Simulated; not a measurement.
# NiO2 (P-3m1): further runs

Aim: see how the results for NiO2 move with the level of theory and the settings. Levels: PBEsol+U, PBE+U, RPBE+U. Tasks: single point, relaxation of cell and atoms.

Program: an electronic-structure code. These are calculated values, not measurements. Logs are shortened: lines on timing, memory, paths and dates and some standing lists are left out, and cuts for length are marked.

### 1 Starting point

Symmetry: P-3m1, No. 164, trigonal system. The conventional cell has a = 2.799 Å, b = 2.799 Å, c = 4.618 Å, α = 90.00°, β = 90.00°, γ = 120.00°. Ni (site symmetry -3m) has 6 O at 1.88 Å as nearest neighbours. O (site symmetry 3m) has 3 Ni at 1.88 Å as nearest neighbours.

The cell comes from a database or a generator and needn't be the stable form of this composition.

### 2 Single point, PBEsol+U, collinear spin, ferromagnetic start

input.yaml

```yaml
crystal:
  lattice:
    - [2.79878187, 0.0, 0.0]
    - [-1.399390935, 2.4238161991, 0.0]
    - [0.0, 0.0, 4.618273]
  atoms:
    - { symbol: Ni, position: [0.0, 0.0, 0.5], spin: 1.0 }
    - { symbol: O, position: [0.3333333333, 0.6666666667, 0.293961] }
    - { symbol: O, position: [0.6666666667, 0.3333333333, 0.706039] }
hamiltonian:
  xc: pbesol
  pseudopotentials: { kind: paw, source: dft }
  hubbard:
    sites: [{ species: Ni, l: d, u_eff: 6.0 }]
    projectors: all-electron-atomic
magnetization:
  spin_polarized: true
kpoints:
  mp_grid: { grid: [11, 11, 6] }
scf:
  occupations: { method: methfessel_paxton, width: 0.05 }
output:
  forces: true
  stress: true
  eigenvalues: true
```

Potentials or basis: built-in PAW earlier set.

The run is started by

```console
dft run input.yaml --threads 2 --pin off --max-ram 5120MiB --backend cpu --events-out ev --progress --plain --runs-dir out
```

Output:

```text
Warning: RAYON_NUM_THREADS=2 ignored (pool sized by the plan → 2); use --threads N
Ni: projections on atomic orbitals take those of the free atom [Ne] 3s2 3p6 3d8 4s2, of charge +0.00 (hamiltonian.pseudopotentials.projection_atoms); the dataset's partial waves leave at most 5.4e-8 of an orbital's norm unspanned inside its sphere
O: projections on atomic orbitals take those of the free atom [He] 2s2 2p4, of charge +0.00 (hamiltonian.pseudopotentials.projection_atoms); the dataset's partial waves leave at most 3.8e-11 of an orbital's norm unspanned inside its sphere
Engine: dft, x86_64-unknown-linux-gnu
Pseudopotentials: kind: paw
Pseudopotential: Ni, paw, valence charge 18, recommended cutoff 920 eV (normal), Ni.paw
Pseudopotential: O, paw, valence charge 6, recommended cutoff 930 eV (normal), O.paw
Functional definition: PBEsol
  exchange = pbesol_x
  correlation = pbesol_c
Crystal: 3 atoms, lattice volume = 31.329 Å³
Basis set: ecut = 930 eV, 1985 PW (Γ), exchange–correlation on 64×64×108 points (8 copies of the dense FFT grid, shifted against one another)
Bands: 20, of which v1, the nominal top of the filled ones, is band 15 counted from 1 (14 counted from 0)
Symmetry: 12 space group operations
Space group: P-3m1 (ITA 164), of the structure as read, at distance tolerance 3.2e-5 Å
Magnetic group: BNS 164.85 (UNI 1315), of the structure as read, at distance tolerance 3.2e-5 Å
k-points: 84 of 726
Non-local potential: Ni, projectors of the file, l = 0: 3, l = 1: 3, l = 2: 3, l = 3: 2, l = 4: 1
Non-local potential: O, projectors of the file, l = 0: 2, l = 1: 2, l = 2: 1
PAW form: soft (Blöchl's): semilocal exchange-correlation on the pseudo side does not see the compensation charge
PAW frozen core: Ni, regenerated for the run's functional, and the local potential with it (the file was generated under x = pbe(κ = 0.804, μ = 0.2195149727645171), c = pbe(β = 0.06672455060314922))
PAW frozen core: O, regenerated for the run's functional, and the local potential with it (the file was generated under x = pbe(κ = 0.804, μ = 0.2195149727645171), c = pbe(β = 0.06672455060314922))
PAW one-centre angular grid: Ni, 590 points (default); XC on 64 Gauss nodes
PAW one-centre angular grid: O, 110 points (default); XC on 64 Gauss nodes
Initial density: superposition of atomic densities (chi_scale 0.1, normalization cell, long waves kept (reshape's long-wave potential 0.20 eV rms))
Starting moments: Σ|m| = 1 μB on 1 of 3 sites
Initial wavefunctions: pseudopotential atomic-orbital guess
Functional: x = pbesol(κ = 0.804, μ = 0.12345679012345678), c = pbesol(β = 0.046)
SCF iter   1: F=—  HF=-6926.121058 eV  |F-HF|=—  |Δ(HF+E_count)|=         —  Δρ=2.35e-1 (↑1.35e-1 ↓2.35e-1)  dr2=4.04e1  dr2_m=9.85e-1  M=0.084 μB ∫|m|=0.197 μB  β_m=0.30  ethr=3.10e-3  ⟨swp⟩=5.8  Hψ=14973  notcnv=0
preconditioner: auto → none  [metal: Δε(μ)=0.007 eV  Ē_g=15.895 eV  σ=0.050 eV  W_gap=0.08  n_scr=8 (ndim 8)  ℏωp=31.1 eV  f_vac=0.147  D(μ)=1.25/eV (n_scr^D=8)  sad-step TF]
SCF iter   2: F=—  HF=-6921.216594 eV  |F-HF|=—  |Δ(HF+E_count)|=    4.90e0  Δρ=9.26e-2 (↑9.26e-2 ↓6.59e-2)  dr2=2.26e0  dr2_m=3.56e-1  M=0.000 μB ∫|m|=0.472 μB  β_m=0.30  ethr=3.10e-3  ⟨swp⟩=3.2  Hψ=8901  notcnv=0  defer=132
SCF iter   3: F=—  HF=-6920.766661 eV  |F-HF|=—  |Δ(HF+E_count)|=   4.50e-1  Δρ=4.19e-2 (↑3.95e-2 ↓4.19e-2)  dr2=4.00e-1  dr2_m=1.88e-1  M=0.000 μB ∫|m|=0.440 μB  β_m=0.30  ethr=3.10e-3  ⟨swp⟩=2.0  Hψ=7698  notcnv=0  defer=165
SCF iter   4: F=—  HF=-6920.739431 eV  |F-HF|=—  |Δ(HF+E_count)|=   2.72e-2  Δρ=2.41e-2 (↑1.82e-2 ↓2.41e-2)  dr2=2.74e-2  dr2_m=1.00e-1  M=0.000 μB ∫|m|=0.418 μB  β_m=0.30  ethr=1.33e-3  ⟨swp⟩=2.2  Hψ=7388  notcnv=0  defer=167
SCF iter   5: F=—  HF=-6920.836026 eV  |F-HF|=—  |Δ(HF+E_count)|=   9.66e-2  Δρ=1.72e-2 (↑1.72e-2 ↓1.30e-2)  dr2=1.71e-2  dr2_m=5.69e-2  M=0.000 μB ∫|m|=0.395 μB  β_m=0.30  ethr=9.14e-5  ⟨swp⟩=2.2  Hψ=5655  notcnv=0  defer=168
[... 25 lines left out ...]
SCF converged after 22 iterations
Magnetization: 0.0000 μB (15.0000 up, 15.0000 down)
Absolute magnetization: 0.0000 μB (∫|ρ↑−ρ↓|, with the PAW one-centre terms)
Spin contamination: 0.0000 ħ² per cell (⟨S²⟩ above its minimum at these occupations)
Per-site moments (μB) at R_I (Å): [(2.0380179319395257e-6, 0.7735333740793298), (-1.0506779335710409e-6, 0.7735333740793298), (-1.0506779335153345e-6, 0.7735333740793298)]
Free energy (F): -6920.955247 eV
Harris-Foulkes:  -6920.955247 eV  (|F-HF|=2.46e-11)
Internal energy: -6920.955247 eV  (E = F + TS)
E sigma→0 (E₀):  -6920.955247 eV
Fermi energy:    7.396507 eV
Step filling:    the computed levels leave a gap of 1.3604 eV = 27.2 smearing widths at the electron count; against every level under it full and every level over it empty, smearing changes F+E_penalty+E_count by +1.00e-81 meV and its σ→0 estimate by -9.21e-80 meV
--- Per-component energies (eV) ---
  E_band       = -511.544704
  E_kinetic    = 1160.917489
  E_local      = -6602.219782  (includes V_loc(G=0)·N_el)
  E_nonlocal   = 718.325010
  E_hartree    = 2388.914680
  E_xc         = -332.428056
  E_vxc        = -432.910844  (∫ρ·V_xc dr)
  E_hubbard    = 2.790321  (on-site DFT+U / exact-exchange correction)
  E_vhub       = -20.284875  (the Hubbard potential's part of the band-sum identity)
  E_paw        = -1623.188037  (= ΣΔE_a)
  E_vpaw       = -113.200723  (= ΣTr[D̂ρ^β])
  E_aug_tail   = 0.000014  (compensation charges beyond the density's cutoff)
  E_ewald      = -2634.334574
  E_core_change = 0.267688  (= ΣΔE_core)
  E_smearing   = 0.000000  (= −TS)
  E_closure    = -0.000000  (closes the sum)
  Σ components = -6920.955247   (vs F -6920.955247, Δ=0.00e0)
--- Forces (eV/Å), atoms counted from 1 ---
  atom   1  Ni     0.00000000     0.00000000     0.00000000
  atom   2  O      0.00000000    -0.00000000     0.40573743
  atom   3  O      0.00000000     0.00000000    -0.40573743
  max |Σ_I F_I| component: 3.70e-17 eV/Å
--- Stress (GPa, compression-positive) ---
       -5.565831       0.000000       0.000000
        0.000000      -5.565831       0.000000
        0.000000       0.000000      -3.459977
  P = ⅓ Tr σ = -4.8639 GPa (-48.639 kbar)
--- Band table (eV; the first three rows and the last of 168) ---
  k-point 0 ↑: bands = ["-95.8677", "-56.4590", "-56.4590", "-56.1942", "-12.3360", "-9.8542", "0.0104", "1.0384", "1.0384", "3.3211", "3.3211", "5.9058", "6.1692", "6.1692", "6.4826", "9.4316", "9.4316", "14.9000", "18.2821", "22.1000"]
  k-point 1 ↑: bands = ["-95.8678", "-56.4590", "-56.4590", "-56.1943", "-12.3146", "-9.9034", "0.1484", "1.0408", "1.0408", "3.3198", "3.3198", "5.7537", "6.1597", "6.1597", "6.4329", "9.4424", "9.4424", "15.2316", "18.1999", "21.9008"]
  k-point 2 ↑: bands = ["-95.8681", "-56.4590", "-56.4590", "-56.1943", "-12.2702", "-10.0021", "0.4456", "1.0456", "1.0456", "3.3173", "3.3173", "5.3886", "6.1408", "6.1408", "6.3852", "9.4639", "9.4639", "16.0676", "17.8378", "21.5307"]
  k-point 83 ↓: bands = ["-95.8600", "-56.5024", "-56.4924", "-56.1857", "-10.3379", "-10.3365", "0.2325", "0.6778", "2.2154", "3.3001", "3.3124", "3.6960", "4.2224", "5.4336", "5.5757", "8.8382", "8.8566", "20.6175", "21.8390", "22.6268"]
Occupation matrices written to <dir>
```

It took 15 s on 2 threads of Intel Xeon 6975P-C (Granite Rapids), shared host; peak memory 0.73 GiB.

Results:

| Item | Value |
| --- | --- |
| Free energy | -6920.9552 eV |
| Pressure | -4.9 GPa |
| Largest force | 0.406 eV/Å |
| Band gap on the k mesh | 1.36 eV, indirect (least direct gap 1.54 eV) |
| Net moment | 0.00 μB per cell |
| Absolute moment | 0.00 μB per cell |

Forces on the atoms (eV/Å):
```
Ni   0.000  0.000  0.000
O    0.000  0.000  0.406
O    0.000  0.000 -0.406
```

Eigenvalues of the final occupation matrices:
```csv
site,spin,trace,eigenvalues
site 1,1,4.31,0.67 0.67 0.99 0.99 0.99
site 1,2,4.31,0.67 0.67 0.99 0.99 0.99
```

Caveat: the magnetic or orbital state may not be the lowest; odd divisions of the mesh miss points on the zone boundary, where band edges often lie, so the gap on the mesh can be too wide; the PAW data sets come from PBE, with cores solved anew for the run's functional, which leaves a small shift of forces and pressure; the starting moments weren't kept.

[end of part 1 of 2]
